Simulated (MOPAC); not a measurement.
**InNH2BrF (SMILES [NH2][In]([F])[Br]) at MNDO**

What is the adiabatic ionisation energy of InNH2BrF at MNDO? 

The calculation is run with MOPAC 23.2.5.

2 further runs of the same task are left out: 2 set aside as unsound or not needed.

## (1) The system as given

InNH2BrF: 6 atoms, total charge 0, spin state singlet. SMILES: `[NH2][In]([F])[Br]`. All atoms were displaced at random from a relaxed shape. The run starts from this shape.

Bond lengths: N1–In2 2.008 Å, In2–F3 1.911 Å, In2–Br4 2.432 Å, N1–H5 0.980 Å, N1–H6 1.022 Å. Angles: N1–In2–F3 116.0°, N1–In2–Br4 127.6°, F3–In2–Br4 116.1°, In2–N1–H5 116.0°, In2–N1–H6 115.6°, H5–N1–H6 110.2°.

## (2) A structure relaxation at MNDO

Contents of calc.mop:

```
MNDO EF PRECISE GNORM=0.01 CYCLES=300 DISP GRADIENTS AUX(PRECISION=9) THREADS=1
BrFH2InN

N     -0.000351     1.241468    -0.074264
In     0.155711    -0.759183    -0.013337
F      1.466240    -1.459825     1.188578
Br    -0.944283    -2.378234    -1.456459
H      0.244916     1.716786     0.746327
H     -0.881562     1.604636    -0.442351
```

The run is started by

```console
$ mopac calc.mop
```

calc.out:

```text
MOPAC v23.2.5
MNDO CALCULATION RESULTS
[...]
 *  GNORM      - EXIT WHEN GRADIENT NORM DROPS BELOW 0.010
[...]
           Empirical Formula: H2 N In F Br  =     6 atoms
      MOLECULAR POINT GROUP   :   C1
[...]
 CYCLE:     1 TIME:   0.000 TIME LEFT:  2.00D  GRAD.:   105.488 HEAT: -2.212436
[...]
 CYCLE:    34 TIME:   0.000 TIME LEFT:  2.00D  GRAD.:     0.004 HEAT: -11.81695
[...]
     SCF FIELD WAS ACHIEVED
[...]
                              SUM =        -11.81695 KCAL/MOL = FINAL HEAT OF FORMATION
          TOTAL ENERGY            =      -1116.73098 EV
          ELECTRONIC ENERGY       =      -2123.88492 EV
          CORE-CORE REPULSION     =       1007.15393 EV
          COSMO AREA              =        127.61 SQUARE ANGSTROMS
          COSMO VOLUME            =        112.31 CUBIC ANGSTROMS
          GRADIENT NORM           =          0.00436          =       0.00178 PER ATOM
          IONIZATION POTENTIAL    =         11.071053 EV
          HOMO LUMO ENERGIES (EV) =        -11.071 -2.516
          NO. OF FILLED LEVELS    =         12
          MOLECULAR WEIGHT        =        229.7449         POINT GROUP:  C1
[...]
                             CARTESIAN COORDINATES
   1    N        0.025431031     1.427007559    -0.105502968
   2   In        0.155352354    -0.770914337    -0.025301642
   3    F        1.528728959    -1.507563863     1.257364798
   4   Br       -0.969887988    -2.428508727    -1.482005986
   5    H        0.143851121     1.752008329     0.835249357
   6    H       -0.916101167     1.657860568    -0.358295782
           Empirical Formula: H2 N In F Br  =     6 atoms
      MOLECULAR POINT GROUP   :   C1
[...]
              NET ATOMIC CHARGES AND DIPOLE CONTRIBUTIONS
  ATOM NO.   TYPE          CHARGE      No. of ELECS.   s-Pop       p-Pop
    1          N          -0.240496        5.2405     1.67986     3.56063
    2         In           0.686188        2.3138     1.17420     1.13961
    3          F          -0.444472        7.4445     1.88862     5.55585
    4         Br          -0.186474        7.1865     1.98919     5.19729
    5          H           0.093563        0.9064     0.90644
    6          H           0.091690        0.9083     0.90831
 DIPOLE           X         Y         Z       TOTAL
 POINT-CHG.    -2.251     2.722    -1.101     3.700
 HYBRID        -0.009    -0.639     1.257     1.410
 SUM           -2.261     2.083     0.156     3.078
[...]
 * JOB ENDED NORMALLY *
[...]
```

It took 0.06 s on 1 thread of Intel Xeon 6975P-C (Granite Rapids), shared host.

Step by step:

| step | energy from the first frame kept (eV) | largest force (eV/Å) |
| --- | --- | --- |
| 0 | 0.0000 | 2.9299 |
| 2 | -0.3123 | 1.3841 |
| 4 | -0.3940 | 0.7342 |
| 6 | -0.4133 | 0.0659 |
| 8 | -0.4149 | 0.1247 |
| 10 | -0.4161 | 0.0203 |
| 12 | -0.4161 | 0.0114 |
| 14 | -0.4162 | 0.0135 |
| 16 | -0.4158 | 0.1218 |
| 18 | -0.4163 | 0.0073 |
| 20 | -0.4164 | 0.0088 |
| 22 | -0.4164 | 0.0221 |
| 24 | -0.4165 | 0.0063 |
| 26 | -0.4165 | 0.0091 |
| 28 | -0.4165 | 0.0050 |
| 30 | -0.4165 | 0.0034 |
| 32 | -0.4165 | 0.0004 |
| 33 | -0.4165 | 0.0001 |

After the run. Bond lengths: N1–In2 2.203 Å, In2–F3 2.018 Å, In2–Br4 2.477 Å, N1–H5 1.002 Å, N1–H6 1.002 Å. Angles: N1–In2–F3 115.3°, N1–In2–Br4 128.3°, F3–In2–Br4 116.0°, In2–N1–H5 106.4°, In2–N1–H6 107.1°, H5–N1–H6 105.9°.

## (3) The doublet cation: a structure relaxation at MNDO

Contents of run.mop:

```
GNORM=0.05 CYCLES=300 DISP CHARGE=1 MNDO AUX(PRECISION=6) THREADS=1


N      0.025431 1     1.427008 1    -0.105503 1
In     0.155352 1    -0.770914 1    -0.025302 1
F      1.528729 1    -1.507564 1     1.257365 1
Br    -0.969888 1    -2.428509 1    -1.482006 1
H      0.143851 1     1.752008 1     0.835249 1
H     -0.916101 1     1.657861 1    -0.358296 1
```

The run is started by

```console
$ mopac run.mop
```

run.out:

```text
MOPAC v23.2.5
MNDO CALCULATION RESULTS
[...]
 *  GNORM      - EXIT WHEN GRADIENT NORM DROPS BELOW 0.050
[...]
           Empirical Formula: H2 N In F Br  =     6 atoms
      MOLECULAR POINT GROUP   :   C1
[...]
 CYCLE:     1 TIME:   0.000 TIME LEFT:  2.00D  GRAD.:    96.652 HEAT:  218.6580
[...]
 CYCLE:    34 TIME:   0.000 TIME LEFT:  2.00D  GRAD.:     0.038 HEAT:  193.6473
[...]
     SCF FIELD WAS ACHIEVED
[...]
                              SUM =        193.64731 KCAL/MOL = FINAL HEAT OF FORMATION
          TOTAL ENERGY            =      -1107.82121 EV
          ELECTRONIC ENERGY       =      -2115.82965 EV
          CORE-CORE REPULSION     =       1008.00844 EV
          COSMO AREA              =        128.38 SQUARE ANGSTROMS
          COSMO VOLUME            =        113.89 CUBIC ANGSTROMS
          GRADIENT NORM           =          0.03766          =       0.01537 PER ATOM
          IONIZATION POTENTIAL    =         17.095493 EV
          ALPHA SOMO LUMO (EV)    =        -17.095 -8.222
          BETA  SOMO LUMO (EV)    =        -17.108 -8.117
          NO. OF ALPHA ELECTRONS  =         12
          NO. OF BETA  ELECTRONS  =         11
          MOLECULAR WEIGHT        =        229.7449         POINT GROUP:  Cs
[...]
                             CARTESIAN COORDINATES
   1    N       -0.126669511     1.237281454     0.042224686
   2   In        0.246740146    -1.018658068     0.000834567
   3    F        1.645481261    -1.028845610     1.414744866
   4   Br       -1.112699165    -2.305938004    -1.612406696
   5    H        0.316763871     1.850326153     0.698087262
   6    H       -0.732750202     1.741319403    -0.573024465
           Empirical Formula: H2 N In F Br  =     6 atoms
      MOLECULAR POINT GROUP   :   Cs
[...]
              NET ATOMIC CHARGES AND DIPOLE CONTRIBUTIONS
  ATOM NO.   TYPE          CHARGE      No. of ELECS.   s-Pop       p-Pop
    1          N          -0.041840        5.0418     1.61823     3.42361
    2         In           0.909132        2.0909     1.11807     0.97279
    3          F          -0.361879        7.3619     1.88376     5.47812
    4         Br           0.102563        6.8974     1.99272     4.90472
    5          H           0.199332        0.8007     0.80067
    6          H           0.192692        0.8073     0.80731
 DIPOLE           X         Y         Z       TOTAL
 POINT-CHG.    -2.022     5.607    -1.006     6.044
 HYBRID         0.685     1.491     0.966     1.904
 SUM           -1.337     7.098    -0.039     7.223
[...]
                    (S**2)  =    0.763289
[...]
 * JOB ENDED NORMALLY *
[...]
```

Run time: 0.08 s. Hardware: 1 thread of Intel Xeon 6975P-C (Granite Rapids), shared host.

Steps, from the record of the run:

| step | energy from the first frame kept (eV) | largest force (eV/Å) |
| --- | --- | --- |
| 0 | 0.0000 | 2.5757 |
| 2 | -0.4099 | 3.9208 |
| 4 | -0.8503 | 2.2277 |
| 6 | -0.9826 | 0.6194 |
| 8 | -1.0153 | 0.2531 |
| 10 | -1.0676 | 0.3436 |
| 12 | -1.0831 | 0.0606 |
| 14 | -1.0837 | 0.0550 |
| 16 | -1.0841 | 0.0214 |
| 18 | -1.0841 | 0.0215 |
| 20 | -1.0843 | 0.0311 |
| 22 | -1.0843 | 0.0175 |
| 24 | -1.0844 | 0.0189 |
| 26 | -1.0845 | 0.0240 |
| 28 | -1.0845 | 0.0084 |
| 30 | -1.0846 | 0.0040 |
| 32 | -1.0846 | 0.0020 |
| 33 | -1.0846 | 0.0011 |

After the run. Bond lengths: N1–In2 2.287 Å, In2–F3 1.989 Å, In2–Br4 2.471 Å, N1–H5 1.001 Å, N1–H6 1.000 Å. Angles: N1–In2–F3 96.1°, N1–In2–Br4 115.8°, F3–In2–Br4 148.0°, In2–N1–H5 122.9°, In2–N1–H6 125.8°, H5–N1–H6 111.3°.

## (4) Outcome

At MNDO:

```
                                                               quantity           value
                                   run 1, MNDO: total energy at the end    -41.03911 Eh
                                             run 1, MNDO: dipole moment          3.08 D
                                               run 1, MNDO: HOMO energy       -11.07 eV
                                               run 1, MNDO: LUMO energy        -2.52 eV
                                             run 1, MNDO: HOMO–LUMO gap         8.55 eV
                                         run 1, MNDO: heat of formation  -11.8 kcal/mol
                                doublet cation: total energy at the end    -40.71168 Eh
                             doublet cation: HOMO energy (over α and β)       -17.09 eV
                             doublet cation: LUMO energy (over α and β)        -8.22 eV
                                      doublet cation: heat of formation  193.6 kcal/mol
                                                   doublet cation: ⟨S²⟩           0.763
adiabatic ionisation energy (to the doublet cation, no zero-point term)        8.910 eV
```

**Reading.** The adiabatic ionisation energy (to the doublet cation, no zero-point term) is 8.91 eV (205 kcal/mol). The optimisation (run 1, MNDO) took 33 steps and changed the energy by -0.416 eV. The optimisation (doublet cation) took 33 steps and changed the energy by -1.085 eV.
